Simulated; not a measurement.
**BeSi: what a guessed cell relaxes into**

Aim: relax a trial structure of BeSi and see where it ends.

Method: DFT PBE, scalar-relativistic, plane waves, PAW.

## Step 1: The starting structure

It takes space group P6/mmm (No. 191, hexagonal). The conventional cell has a = 2.890 Å, b = 2.890 Å, c = 3.125 Å, α = 90.00°, β = 90.00°, γ = 120.00°. Be (site symmetry 6/mmm) has 2 Si at 1.56 Å as nearest neighbours. Around Si (site symmetry 6/mmm) lie 2 Be at 1.56 Å.

As a file:

```cif
data_structure
_symmetry_space_group_name_H-M 'P 1'
_symmetry_Int_Tables_number 1
_cell_length_a 2.8902
_cell_length_b 2.8902
_cell_length_c 3.1252
_cell_angle_alpha 90.000
_cell_angle_beta 90.000
_cell_angle_gamma 120.000
_cell_volume 22.61
loop_
_atom_site_label
_atom_site_type_symbol
_atom_site_fract_x
_atom_site_fract_y
_atom_site_fract_z
_atom_site_occupancy
Be1 Be 0.00000 0.00000 0.50000 1
Si1 Si 0.00000 0.00000 0.00000 1
```

A structure generator made this guess: random cell by space group and Wyckoff sites (P6/mmm, No. 191). Its size is a rough estimate.

## Step 2: The guess as it stands, on a coarse mesh

input.yaml reads:

```yaml
crystal:
  lattice:
    - [2.89017537, 0.0, 0.0]
    - [-1.44508768, 2.50296529, 0.0]
    - [0.0, 0.0, 3.12523922]
  atoms:
    - { symbol: Be, position: [0.0, 0.0, 0.5] }
    - { symbol: Si, position: [0.0, 0.0, 0.0] }
basis:
  ecutwfc: 420
kpoints:
  mp_grid: { grid: [6, 6, 6] }
hamiltonian:
  xc: pbe
scf:
  occupations: { method: gaussian, width: 0.1 }
  lower_state_search: "off"
output:
  forces: true
  stress: true
  eigenvalues: true
```

Command:

```console
$ dft run input.yaml --threads 1 --pin off --max-ram 2048MiB --backend cpu --events-out ev --progress --plain --runs-dir out
```

The program printed, shortened:

```text
Warning: RAYON_NUM_THREADS=1 ignored (pool sized by the plan → 1); use --threads N
[...]
Pseudopotentials: kind: paw
Pseudopotential: Be, paw, valence charge 2, recommended cutoff 420 eV (normal), Be.paw
Pseudopotential: Si, paw, valence charge 4, recommended cutoff 420 eV (normal), Si.paw
Functional definition: PBE
[...]
Crystal: 2 atoms, lattice volume = 22.608 Å³
Basis set: ecut = 420 eV, 443 PW (Γ), exchange–correlation on 40×40×48 points (8 copies of the dense FFT grid, shifted against one another)
Bands: 7, of which v1, the nominal top of the filled ones, is band 3 counted from 1 (2 counted from 0)
Symmetry: 24 space group operations
Space group: P6/mmm (ITA 191), of the structure as read, at distance tolerance 2.8e-5 Å
k-points: 28 of 216
[...]
SCF iter   1: F=—  HF=-720.470818 eV  |F-HF|=—  |Δ(HF+E_count)|=         —  Δρ=5.83e-3  dr2=4.83e-3  ethr=1.77e-3  ⟨swp⟩=5.9  Hψ=1841  notcnv=0
[...]
SCF iter   6: F=-720.468710 eV  HF=-720.468710 eV  |F-HF|=6.04e-8  |Δ(HF+E_count)|=   6.20e-7  Δρ=1.84e-5  dr2=9.20e-8  ethr=1.67e-9  ⟨swp⟩=4.4  Hψ=885  notcnv=0
[...]
SCF converged after 6 iterations
Free energy (F): -720.468710 eV
[...]
E sigma→0 (E₀):  -720.466086 eV
Entropy (-TS):   -0.005246 eV (-2.623 meV/atom)
Fermi energy:    8.092118 eV
[...]
--- Forces (eV/Å), atoms counted from 1 ---
  atom   1  Be     0.00000000    -0.00000000     0.00000000
  atom   2  Si     0.00000000    -0.00000000     0.00000000
[...]
--- Stress (GPa, compression-positive) ---
       -4.577069       0.000000       0.000000
        0.000000      -4.577069       0.000000
        0.000000       0.000000     357.667691
  P = ⅓ Tr σ = 116.1712 GPa (1161.712 kbar)
--- Band table (eV; the first three rows and the last of 28) ---
  k-point 0: bands = ["-3.8137", "5.6301", "12.8288", "12.8288", "13.0622", "19.0496", "19.0496"]
[...]
```

Run time: 0.63 s. Hardware: 1 thread of Arm Neoverse V1, shared host; peak memory 0.25 GiB.

From the probe: pressure 116.2 GPa, largest force 0.00 eV/Å, gap on this mesh none (metal). A cheap, loose relaxation comes first.

## Step 3: Coarse relaxation

Edit input.yaml of step 2 so:

```diff
@@ -21 +21,6 @@
   eigenvalues: true
+relax:
+  adjacent_minimum: "off"
+  f_tol: 0.04
+  max_steps: 70
+  cell: { stress_tol: 0.4 }
```

Command:

```console
$ dft run input.yaml --threads 1 --pin off --max-ram 2048MiB --backend cpu --events-out ev --progress --plain --runs-dir out
```

The program printed:

```text
Warning: RAYON_NUM_THREADS=1 ignored (pool sized by the plan → 1); use --threads N
Engine: dft, aarch64-unknown-linux-gnu
[... 4 set-up lines as earlier in the session ...]
  parameter kappa = 0.804
  parameter beta = 0.06672455060314922
  exchange = pbe_x(kappa = kappa, mu = beta*pi^2/3)
  correlation = pbe_c(beta = beta)
Crystal: 2 atoms, lattice volume = 22.608 Å³
Basis set: ecut = 420 eV, 443 PW (Γ), exchange–correlation on 40×40×48 points (8 copies of the dense FFT grid, shifted against one another)
Bands: 7, of which v1, the nominal top of the filled ones, is band 3 counted from 1 (2 counted from 0)
[... 2 set-up lines as earlier in the session ...]
k-points: 28 of 216
Non-local potential: Be, projectors of the file, l = 0: 2, l = 1: 2, l = 2: 1
Non-local potential: Si, projectors of the file, l = 0: 2, l = 1: 2, l = 2: 2
PAW form: soft (Blöchl's): semilocal exchange-correlation on the pseudo side does not see the compensation charge
PAW one-centre angular grid: Be, 110 points (default); XC on 64 Gauss nodes
PAW one-centre angular grid: Si, 110 points (default); XC on 64 Gauss nodes
Initial density: superposition of atomic densities (neutral atoms: chi_scale 0, normalization atom), corrected by the library's trained network
Initial wavefunctions: pseudopotential atomic-orbital guess
Functional: x = pbe(κ = 0.804, μ = 0.2195149727645171), c = pbe(β = 0.06672455060314922)
SCF iter   1: F=—  HF=-720.470818 eV  |F-HF|=—  |Δ(HF+E_count)|=         —  Δρ=5.83e-3  dr2=4.83e-3  ethr=1.77e-3  ⟨swp⟩=5.9  Hψ=1841  notcnv=0
preconditioner: auto → none  [insulator: Δε(μ)=0.445 eV  Ē_g=10.698 eV  σ=0.100 eV  W_gap=0.62  n_scr=2 (ndim 8)  ℏωp=19.1 eV  f_vac=0.000  D(μ)=1.08/eV (n_scr^D=8)  ε∞_Penn≈4.2]
SCF iter   2: F=—  HF=-720.468998 eV  |F-HF|=—  |Δ(HF+E_count)|=   1.82e-3  Δρ=2.82e-3  dr2=9.12e-4  ethr=8.04e-5  ⟨swp⟩=1.0  Hψ=421  notcnv=0
SCF iter   3: F=—  HF=-720.468729 eV  |F-HF|=—  |Δ(HF+E_count)|=   2.68e-4  Δρ=3.98e-4  dr2=3.34e-5  ethr=1.52e-5  ⟨swp⟩=2.1  Hψ=266  notcnv=0
SCF iter   4: F=—  HF=-720.468716 eV  |F-HF|=—  |Δ(HF+E_count)|=   1.31e-5  Δρ=2.59e-4  dr2=1.75e-5  ethr=5.57e-7  ⟨swp⟩=2.1  Hψ=267  notcnv=0
SCF iter   5: F=—  HF=-720.468710 eV  |F-HF|=—  |Δ(HF+E_count)|=   6.09e-6  Δρ=8.28e-5  dr2=1.71e-6  ethr=2.92e-7  ⟨swp⟩=1.7  Hψ=230  notcnv=0
SCF iter   6: F=-720.468710 eV  HF=-720.468710 eV  |F-HF|=6.04e-8  |Δ(HF+E_count)|=   6.20e-7  Δρ=1.84e-5  dr2=9.20e-8  ethr=1.67e-9  ⟨swp⟩=4.4  Hψ=885  notcnv=0
SCF 1 converged in 6 iterations: F = -720.468710 eV  dr2 = 9.20e-8
relax step   1: F+E_penalty+E_count = -720.46870951 eV  Δ(F+E_penalty+E_count) = +0.000e0 eV  max|allowed force component| = 3.081e-33 eV/Å  Δτ_max = 0.0000 Å  P = +116.171 GPa  Ω = 22.608 Å³  (6 SCF iters, dr2 threshold 1.00e-7 eV, accepted)
Crystal: 2 atoms, lattice volume = 23.656 Å³
Basis set: ecut = 420 eV, 455 PW (Γ), exchange–correlation on 40×40×48 points (8 copies of the dense FFT grid, shifted against one another)
Initial density: handed on by an earlier stage of this run
Initial wavefunctions: those handed on with the density
iter 1 solved again at ethr=8.46e-4 eV; its pass at ethr=3.10e-3 eV (dr2=5.08e-2 eV) is discarded
SCF iter   1: F=—  HF=-722.608967 eV  |F-HF|=—  |Δ(HF+E_count)|=         —  Δρ=1.35e-2  dr2=5.09e-2  ethr=8.46e-4  ⟨swp⟩=1.0  Hψ=1976  notcnv=0
preconditioner: auto → none  [metal: Δε(μ)=0.016 eV  Ē_g=10.502 eV  σ=0.100 eV  W_gap=0.09  n_scr=2 (ndim 8)  ℏωp=18.7 eV  f_vac=0.000  D(μ)=1.57/eV (n_scr^D=20)]
SCF iter   2: F=—  HF=-722.588456 eV  |F-HF|=—  |Δ(HF+E_count)|=   2.05e-2  Δρ=3.31e-3  dr2=2.05e-3  ethr=8.46e-4  ⟨swp⟩=2.9  Hψ=366  notcnv=0
SCF iter   3: F=—  HF=-722.587390 eV  |F-HF|=—  |Δ(HF+E_count)|=   1.07e-3  Δρ=7.44e-4  dr2=5.74e-5  ethr=3.42e-5  ⟨swp⟩=2.0  Hψ=278  notcnv=0
SCF iter   4: F=—  HF=-722.587352 eV  |F-HF|=—  |Δ(HF+E_count)|=   3.73e-5  Δρ=1.88e-4  dr2=3.20e-6  ethr=9.56e-7  ⟨swp⟩=2.2  Hψ=279  notcnv=0
SCF iter   5: F=-722.587349 eV  HF=-722.587349 eV  |F-HF|=4.49e-9  |Δ(HF+E_count)|=   2.93e-6  Δρ=8.54e-6  dr2=7.44e-9  ethr=3.33e-9  ⟨swp⟩=6.2  Hψ=1085  notcnv=0
SCF 2 converged in 5 iterations: F = -722.587349 eV  dr2 = 7.44e-9
relax step   2: F+E_penalty+E_count = -722.58734940 eV  Δ(F+E_penalty+E_count) = -2.119e0 eV  max|allowed force component| = 3.775e-32 eV/Å  Δτ_max = 0.0000 Å  P = +85.128 GPa  Ω = 23.656 Å³  energy of the carried Pulay correction = -3.131e-4 eV  (5 SCF iters, dr2 threshold 2.00e-7 eV, accepted)
Crystal: 2 atoms, lattice volume = 24.709 Å³
Basis set: ecut = 420 eV, 479 PW (Γ), exchange–correlation on 40×40×48 points (8 copies of the dense FFT grid, shifted against one another)
iter 1 solved again at ethr=8.46e-4 eV; its pass at ethr=3.10e-3 eV (dr2=5.07e-2 eV) is discarded
SCF iter   1: F=—  HF=-724.150227 eV  |F-HF|=—  |Δ(HF+E_count)|=         —  Δρ=1.29e-2  dr2=5.06e-2  ethr=8.46e-4  ⟨swp⟩=1.0  Hψ=1999  notcnv=0
preconditioner: auto → none  [insulator: Δε(μ)=0.153 eV  Ē_g=10.311 eV  σ=0.100 eV  W_gap=0.71  n_scr=2 (ndim 8)  ℏωp=18.3 eV  f_vac=0.000  D(μ)=0.75/eV (n_scr^D=2)  ε∞_Penn≈4.1]
SCF iter   2: F=—  HF=-724.130109 eV  |F-HF|=—  |Δ(HF+E_count)|=   2.01e-2  Δρ=3.41e-3  dr2=2.51e-3  ethr=8.43e-4  ⟨swp⟩=2.9  Hψ=359  notcnv=0
SCF iter   3: F=—  HF=-724.128901 eV  |F-HF|=—  |Δ(HF+E_count)|=   1.21e-3  Δρ=7.54e-4  dr2=7.90e-5  ethr=4.19e-5  ⟨swp⟩=1.9  Hψ=282  notcnv=0
SCF iter   4: F=—  HF=-724.128893 eV  |F-HF|=—  |Δ(HF+E_count)|=   7.33e-6  Δρ=1.72e-4  dr2=2.97e-6  ethr=1.32e-6  ⟨swp⟩=2.1  Hψ=279  notcnv=0
SCF iter   5: F=-724.128891 eV  HF=-724.128891 eV  |F-HF|=1.65e-9  |Δ(HF+E_count)|=   2.69e-6  Δρ=7.23e-6  dr2=6.70e-9  ethr=3.33e-9  ⟨swp⟩=5.9  Hψ=1064  notcnv=0
SCF 3 converged in 5 iterations: F = -724.128891 eV  dr2 = 6.70e-9
relax step   3: F+E_penalty+E_count = -724.12889065 eV  Δ(F+E_penalty+E_count) = -1.542e0 eV  max|allowed force component| = 3.287e-32 eV/Å  Δτ_max = 0.0000 Å  P = +60.011 GPa  Ω = 24.709 Å³  energy of the carried Pulay correction = -6.174e-4 eV  (5 SCF iters, dr2 threshold 2.00e-7 eV, accepted)
[... from here on, the SCF cycles and remarks between the steps are left out ...]
relax step   4: F+E_penalty+E_count = -725.20849818 eV  Δ(F+E_penalty+E_count) = -1.080e0 eV  max|allowed force component| = 3.143e-31 eV/Å  Δτ_max = 0.0000 Å  P = +41.436 GPa  Ω = 25.686 Å³  energy of the carried Pulay correction = -8.960e-4 eV  (5 SCF iters, dr2 threshold 2.00e-7 eV, accepted)
relax step   5: F+E_penalty+E_count = -725.92981248 eV  Δ(F+E_penalty+E_count) = -7.213e-1 eV  max|allowed force component| = 4.109e-32 eV/Å  Δτ_max = 0.0000 Å  P = +25.572 GPa  Ω = 27.163 Å³  energy of the carried Pulay correction = -1.271e-3 eV  (5 SCF iters, dr2 threshold 2.00e-7 eV, accepted)
relax step   6: F+E_penalty+E_count = -726.35852984 eV  Δ(F+E_penalty+E_count) = -4.287e-1 eV  max|allowed force component| = 2.445e-31 eV/Å  Δτ_max = 0.0000 Å  P = +13.320 GPa  Ω = 28.847 Å³  energy of the carried Pulay correction = -1.669e-3 eV  (6 SCF iters, dr2 threshold 2.00e-7 eV, accepted)
relax step   7: F+E_penalty+E_count = -726.60588103 eV  Δ(F+E_penalty+E_count) = -2.474e-1 eV  max|allowed force component| = 6.368e-32 eV/Å  Δτ_max = 0.0000 Å  P = +5.001 GPa  Ω = 30.067 Å³  energy of the carried Pulay correction = -1.965e-3 eV  (6 SCF iters, dr2 threshold 2.00e-7 eV, accepted)
relax step   8: F+E_penalty+E_count = -726.82108649 eV  Δ(F+E_penalty+E_count) = -2.152e-1 eV  max|allowed force component| = 4.109e-33 eV/Å  Δτ_max = 0.0000 Å  P = +1.667 GPa  Ω = 29.288 Å³  energy of the carried Pulay correction = -1.894e-3 eV  (6 SCF iters, dr2 threshold 2.00e-7 eV, accepted)
relax step   9: F+E_penalty+E_count = -727.03615926 eV  Δ(F+E_penalty+E_count) = -2.151e-1 eV  max|allowed force component| = 5.110e-31 eV/Å  Δτ_max = 0.0000 Å  P = -1.532 GPa  Ω = 28.644 Å³  energy of the carried Pulay correction = -1.845e-3 eV  (6 SCF iters, dr2 threshold 2.00e-7 eV, accepted)
relax step  10: F+E_penalty+E_count = -727.20058532 eV  Δ(F+E_penalty+E_count) = -1.644e-1 eV  max|allowed force component| = 3.287e-32 eV/Å  Δτ_max = 0.0000 Å  P = +1.077 GPa  Ω = 26.494 Å³  energy of the carried Pulay correction = -1.470e-3 eV  (6 SCF iters, dr2 threshold 2.00e-7 eV, accepted)
relax step  11: F+E_penalty+E_count = -727.25151757 eV  Δ(F+E_penalty+E_count) = -5.093e-2 eV  max|allowed force component| = 1.233e-32 eV/Å  Δτ_max = 0.0000 Å  P = -1.301 GPa  Ω = 26.645 Å³  energy of the carried Pulay correction = -1.576e-3 eV  (7 SCF iters, dr2 threshold 2.00e-7 eV, accepted)
relax step  12: F+E_penalty+E_count = -727.28420188 eV  Δ(F+E_penalty+E_count) = -3.268e-2 eV  max|allowed force component| = 1.653e-32 eV/Å  Δτ_max = 0.0000 Å  P = +0.525 GPa  Ω = 25.676 Å³  energy of the carried Pulay correction = -1.408e-3 eV  (7 SCF iters, dr2 threshold 2.00e-7 eV, accepted)
relax step  13: F+E_penalty+E_count = -727.24029992 eV  Δ(F+E_penalty+E_count) = +4.390e-2 eV  max|allowed force component| = 8.731e-33 eV/Å  Δτ_max = 0.0000 Å  P = +8.263 GPa  Ω = 24.116 Å³  energy of the carried Pulay correction = -1.130e-3 eV  (6 SCF iters, dr2 threshold 2.00e-7 eV, rejected (line search))
relax step  14: F+E_penalty+E_count = -727.30618059 eV  Δ(F+E_penalty+E_count) = -2.198e-2 eV  max|allowed force component| = 1.643e-32 eV/Å  Δτ_max = 0.0000 Å  P = +0.297 GPa  Ω = 25.660 Å³  energy of the carried Pulay correction = -1.441e-3 eV  (8 SCF iters, accepted)
relax step  15: F+E_penalty+E_count = -727.31041495 eV  Δ(F+E_penalty+E_count) = -4.234e-3 eV  max|allowed force component| = 2.054e-33 eV/Å  Δτ_max = 0.0000 Å  P = +0.265 GPa  Ω = 25.723 Å³  energy of the carried Pulay correction = -1.493e-3 eV  (5 SCF iters, dr2 threshold 2.00e-7 eV, accepted)
relax step  16: F+E_penalty+E_count = -727.31126035 eV  Δ(F+E_penalty+E_count) = -8.454e-4 eV  max|allowed force component| = 4.109e-33 eV/Å  Δτ_max = 0.0000 Å  P = -0.035 GPa  Ω = 25.778 Å³  energy of the carried Pulay correction = -1.496e-3 eV  (4 SCF iters, dr2 threshold 2.00e-7 eV, accepted)
relax step  17: F+E_penalty+E_count = -727.35294775 eV  Δ(F+E_penalty+E_count) = -4.169e-2 eV  max|allowed force component| = 1.541e-33 eV/Å  Δτ_max = 0.0000 Å  P = +0.534 GPa  Ω = 25.778 Å³  stress off target by 1.72e0 GPa  SCF on the basis re-selected at this cell (its energy is not comparable with the rows above)  (7 SCF iters)
relax step  18: F+E_penalty+E_count = -727.35369990 eV  Δ(F+E_penalty+E_count) = -7.522e-4 eV  max|allowed force component| = 2.262e-30 eV/Å  Δτ_max = 0.0000 Å  P = +0.183 GPa  Ω = 25.891 Å³  energy of the carried Pulay correction = -2.205e-5 eV  (4 SCF iters, dr2 threshold 2.00e-7 eV, accepted)
iter 1 solved again at ethr=2.56e-8 eV; its pass at ethr=3.10e-3 eV (dr2=1.53e-6 eV) is discarded
SCF iter   1: F=—  HF=-727.353747 eV  |F-HF|=—  |Δ(HF+E_count)|=         —  Δρ=2.33e-5  dr2=8.89e-8  ethr=2.56e-8  ⟨swp⟩=3.1  Hψ=2328  notcnv=0
preconditioner: auto → none  [metal: Δε(μ)=0.031 eV  Ē_g=10.478 eV  σ=0.100 eV  W_gap=0.17  n_scr=2 (ndim 8)  ℏωp=17.9 eV  f_vac=0.000  D(μ)=1.39/eV (n_scr^D=10)]
SCF iter   2: F=—  HF=-727.353729 eV  |F-HF|=—  |Δ(HF+E_count)|=   1.80e-5  Δρ=1.20e-5  dr2=2.15e-8  ethr=1.48e-9  ⟨swp⟩=2.4  Hψ=268  notcnv=0
SCF iter   3: F=—  HF=-727.353729 eV  |F-HF|=—  |Δ(HF+E_count)|=   9.62e-9  Δρ=2.82e-6  dr2=9.36e-9  ethr=3.59e-10  ⟨swp⟩=2.0  Hψ=238  notcnv=0
SCF iter   4: F=-727.353729 eV  HF=-727.353729 eV  |F-HF|=2.85e-10  |Δ(HF+E_count)|=   2.37e-9  Δρ=6.44e-7  dr2=3.58e-10  ethr=2.13e-11  ⟨swp⟩=3.0  Hψ=671  notcnv=0
SCF 19 converged in 4 iterations: F = -727.353729 eV  dr2 = 3.58e-10
relax step  19: F+E_penalty+E_count = -727.35372876 eV  Δ(F+E_penalty+E_count) = -2.886e-5 eV  max|allowed force component| = 2.412e-30 eV/Å  Δτ_max = 0.0000 Å  P = +0.184 GPa  Ω = 25.891 Å³  stress off target by 2.71e-1 GPa  SCF on the basis re-selected at this cell (its energy is not comparable with the rows above)  (4 SCF iters)
basis re-selected at this cell: Δ(F+E_penalty+E_count) = -2.886e-5 eV, ΔP = +0.000 GPa vs the last step (what re-selecting the basis moved, of the pressure what is left beyond the Pulay correction that the steps carried, after the strain that the cell walked since its last selection, with what the two solves' SCF thresholds leave and, on support functions, any second-order correction that the steps lacked; it is no measure of the basis error at this ecutwfc). This SCF's stress stands 2.71e-1 GPa from its target on what of the cell is left free (relax.cell.stress_tol is 4.00e-1 GPa) and its largest allowed force component is 2.41e-30 eV/Å (relax.f_tol is 4.00e-2 eV/Å): within both
SCF converged after 4 iterations
Free energy (F): -727.353729 eV
Harris-Foulkes:  -727.353729 eV  (|F-HF|=2.85e-10)
Internal energy: -727.346756 eV  (E = F + TS)
E sigma→0 (E₀):  -727.350243 eV
Entropy (-TS):   -0.006973 eV (-3.486 meV/atom)
Fermi energy:    7.791679 eV
--- Per-component energies (eV) ---
  E_band       = 17.054460
  E_kinetic    = 59.113985
  E_local      = -15.931644  (includes V_loc(G=0)·N_el)
  E_nonlocal   = 30.572213
  E_hartree    = 6.933284
  E_xc         = -74.586605
  E_vxc        = -67.084102  (∫ρ·V_xc dr)
  E_paw        = -571.880173  (= ΣΔE_a)
  E_vpaw       = -3.482476  (= ΣTr[D̂ρ^β])
  E_aug_tail   = 0.000006  (compensation charges beyond the density's cutoff)
  E_ewald      = -161.567822
  E_smearing   = -0.006973  (= −TS)
  E_closure    = -0.000000  (closes the sum)
  Σ components = -727.353729   (vs F -727.353729, Δ=0.00e0)
--- Forces (eV/Å), atoms counted from 1 ---
  atom   1  Be    -0.00000000    -0.00000000     0.00000000
  atom   2  Si     0.00000000     0.00000000     0.00000000
  max |Σ_I F_I| component: 9.61e-31 eV/Å
--- Stress (GPa, compression-positive) ---
        0.140341       0.000000       0.000000
        0.000000       0.140341       0.000000
        0.000000       0.000000       0.270748
  P = ⅓ Tr σ = 0.1838 GPa (1.838 kbar)
--- Band table (eV; the first three rows and the last of 28) ---
  k-point 0: bands = ["-5.5258", "1.7943", "2.8024", "16.8695", "18.8935", "21.2228", "21.2228"]
  k-point 1: bands = ["-5.4777", "0.7856", "4.2030", "14.5194", "21.3370", "21.3454", "21.3454"]
  k-point 2: bands = ["-5.3740", "-0.1318", "6.3271", "11.5907", "21.7036", "21.7036", "22.4500"]
  k-point 27: bands = ["4.5411", "4.5411", "5.2806", "8.3551", "8.3551", "9.0032", "16.6509"]
--- Relaxed structure (17 steps of the walk, 16 accepted, 2 SCFs on fresh bases) ---
  F+E_penalty+E_count = -727.35372876 eV   max|allowed force component| = 2.412e-30 eV/Å   (the final SCF, on the basis selected at the relaxed cell)
  cell:  # Å, volume = 25.8907 Å³
    - [2.478320119834463, -2.475384037313175e-9, 0.0]
    - [-1.2391600577734858, 2.146288183724431, 0.0]
    - [0.0, 0.0, 4.867412222593911]
  atoms:
    - { symbol: Be, position: [8.705523011917128e-37, 1.9214174803041455e-36, 0.5000000000000001] }
    - { symbol: Si, position: [-8.705523011917128e-37, -1.9214174803041455e-36, 0.0] }
```

Run time: 12 s. Hardware: 1 thread of Arm Neoverse V1, shared host; peak memory 0.26 GiB.

Step by step:

```csv
step,energy from step 1 (eV/cell),largest force component (eV/Å),pressure (GPa),volume (Å³)
1,0.0000,0.0000,116.17,22.61
2,-2.1186,0.0000,85.13,23.66
3,-3.6602,0.0000,60.01,24.71
4,-4.7398,0.0000,41.44,25.69
5,-5.4611,0.0000,25.57,27.16
6,-5.8898,0.0000,13.32,28.85
7,-6.1372,0.0000,5.00,30.07
8,-6.3524,0.0000,1.67,29.29
9,-6.5674,0.0000,-1.53,28.64
10,-6.7319,0.0000,1.08,26.49
11,-6.7828,0.0000,-1.30,26.65
12,-6.8155,0.0000,0.53,25.68
13,-6.7716,0.0000,8.26,24.12
14,-6.8375,0.0000,0.30,25.66
15,-6.8417,0.0000,0.26,25.72
16,-6.8425,0.0000,-0.04,25.78
17,-6.8842,0.0000,0.53,25.78
18,-6.8850,0.0000,0.18,25.89
19,-6.8850,0.0000,0.18,25.89
```

Step 1 is the start. Steps 17, 19 each repeat the geometry before them on a plane-wave basis chosen anew, so the energy can jump there without any move. Step 13 was tried and not accepted.

|  | before | after | change |
| --- | --- | --- | --- |
| a (Å) | 2.890 | 2.478 | -14.3 % |
| b (Å) | 2.890 | 2.478 | -14.3 % |
| c (Å) | 3.125 | 4.867 | +55.7 % |
| volume (Å³/atom) | 11.30 | 12.95 | +14.5 % |
| shortest distance (Å) | 1.563 | 2.434 | +55.7 % |
| space group (0.01 Å) | P6/mmm | P6/mmm | same |

The run keeps the 24 symmetry operations of the start, so it could not have lowered the symmetry.

## Step 4: Coarse relaxation, continued

The end of the coarse run is made exact in the group found at a tolerance of 0.06 Å and reduced to its primitive cell.

Edit input.yaml of step 3 so:

```diff
@@ -2,5 +2,5 @@
   lattice:
-    - [2.89017537, 0.0, 0.0]
-    - [-1.44508768, 2.50296529, 0.0]
-    - [0.0, 0.0, 3.12523922]
+    - [2.4783201198, 0.0, 0.0]
+    - [-1.2391600599, 2.1462881825, 0.0]
+    - [0.0, 0.0, 4.8674122226]
   atoms:
@@ -11,3 +11,3 @@
 kpoints:
-  mp_grid: { grid: [6, 6, 6] }
+  mp_grid: { grid: [9, 9, 4] }
 hamiltonian:
```

Command:

```console
$ dft run input.yaml --threads 1 --pin off --max-ram 2048MiB --backend cpu --events-out ev --progress --plain --runs-dir out
```

The program printed, shortened:

```text
[...]
relax step   4: F+E_penalty+E_count = -727.18118342 eV  Δ(F+E_penalty+E_count) = +2.143e-7 eV  max|allowed force component| = 2.785e-33 eV/Å  Δτ_max = 0.0000 Å  P = +0.134 GPa  Ω = 25.849 Å³  stress off target by 1.85e-1 GPa  SCF on the basis re-selected at this cell (its energy is not [...]
SCF converged after 4 iterations
Free energy (F): -727.181183 eV
[...]
E sigma→0 (E₀):  -727.177656 eV
Entropy (-TS):   -0.007054 eV (-3.527 meV/atom)
Fermi energy:    8.086798 eV
[...]
--- Forces (eV/Å), atoms counted from 1 ---
  atom   1  Be    -0.00000000     0.00000000     0.00000000
  atom   2  Si    -0.00000000    -0.00000000     0.00000000
[...]
--- Stress (GPa, compression-positive) ---
        0.108748       0.000000      -0.000000
       -0.000000       0.108748      -0.000000
       -0.000000      -0.000000       0.185415
  P = ⅓ Tr σ = 0.1343 GPa (1.343 kbar)
--- Band table (eV; the first three rows and the last of 36) ---
  k-point 0: bands = ["-5.6597", "1.7520", "2.7939", "16.6097", "18.7049", "21.4622", "21.4622"]
[...]
--- Relaxed structure (3 steps of the walk, 3 accepted, 1 SCFs on fresh bases) ---
  F+E_penalty+E_count = -727.18118342 eV   max|allowed force component| = 2.785e-33 eV/Å   (the final SCF, on the basis selected at the relaxed cell)
  cell:  # Å, volume = 25.8490 Å³
    - [2.4680583868542034, 0.0, 3.334421272536009e-33]
    - [-1.2340291934271017, 2.1374012610389816, -2.4589975716212646e-33]
    - [6.5487919528273e-33, -1.7956365031945826e-33, 4.900070321579111]
  atoms:
    - { symbol: Be, position: [2.562664127981977e-34, 9.347193176485978e-37, 0.5] }
    - { symbol: Si, position: [-2.5626641279819783e-34, -9.347193176485361e-37, 6.182475205475021e-37] }
```

It took 2.9 s on 1 thread of Arm Neoverse V1, shared host; peak memory 0.27 GiB.

(Part 1 of 2 ends here.)
